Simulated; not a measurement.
# CaHClO: the cost of one run

Method: DFT PBE, scalar-relativistic, plane waves, PAW.

2 further runs of the same task are left out: 2 set aside as unsound or not needed. Runs told in other sessions of the task aren't counted.

## (1) Starting point

Symmetry: P6_3mc, No. 186, hexagonal system. Conventional cell: a = 3.870 Å, b = 3.870 Å, c = 9.810 Å, α = 90.00°, β = 90.00°, γ = 120.00°. Ca (site symmetry 3m) is surrounded by 3 O at 2.33 Å and 3 Cl at 2.87 Å. H (site symmetry 3m) is surrounded by 1 O at 0.97 Å. Cl (site symmetry 3m) is surrounded by 3 H at 2.67 Å and 3 Ca at 2.87 Å. O (site symmetry 3m) is surrounded by 1 H at 0.97 Å.

Coordinates:

```
Ca H Cl O
1.0
     3.86984    0.00000    0.00000
    -1.93492    3.35138    0.00000
     0.00000    0.00000    9.80983
Ca H Cl O
2 2 2 2
Direct
  0.33333 0.66667 0.00007
  0.66667 0.33333 0.50007
  0.00000 0.00000 0.16694
  0.00000 0.00000 0.66694
  0.33333 0.66667 0.31667
  0.66667 0.33333 0.81667
  0.00000 0.00000 0.06812
  0.00000 0.00000 0.56812
```

This is candidate A: structure listed in a database for this formula (P6_3mc, No. 186).

(A quick probe on a coarse mesh, which set the mesh and smearing, is not shown.)

## (3) The relaxation (candidate A)

Contents of input.yaml:

```yaml
crystal:
  lattice:
    - [3.8698375038, 0.0, 0.0]
    - [-1.9349187519, 3.3513775868, 0.0]
    - [0.0, 0.0, 9.80982907]
  atoms:
    - { symbol: Ca, position: [0.33333333, 0.66666667, 7.235e-05] }
    - { symbol: Ca, position: [0.66666667, 0.33333333, 0.50007235] }
    - { symbol: H, position: [0.0, 0.0, 0.16693797] }
    - { symbol: H, position: [0.0, 0.0, 0.66693797] }
    - { symbol: Cl, position: [0.33333333, 0.66666667, 0.316666] }
    - { symbol: Cl, position: [0.66666667, 0.33333333, 0.816666] }
    - { symbol: O, position: [0.0, 0.0, 0.06812268] }
    - { symbol: O, position: [0.0, 0.0, 0.56812268] }
basis:
  ecutwfc: 420
kpoints:
  mp_grid: { grid: [6, 6, 4] }
hamiltonian:
  xc: pbe
scf:
  occupations: { method: gaussian, width: 0.02 }
output:
  forces: true
  stress: true
  eigenvalues: true
relax:
  adjacent_minimum: "off"
  f_tol: 0.01
  max_steps: 80
  cell: { stress_tol: 0.05 }
```

The run is started by

```
$ dft run input.yaml --threads 1 --pin off --max-ram 2560MiB --backend cpu --events-out ev --progress --plain --runs-dir out
```

**Question.** How long does this run take on 1 thread of Arm Neoverse V1, shared host, and how much memory does it need?

About 86 s, with a peak of 0.38 GiB.
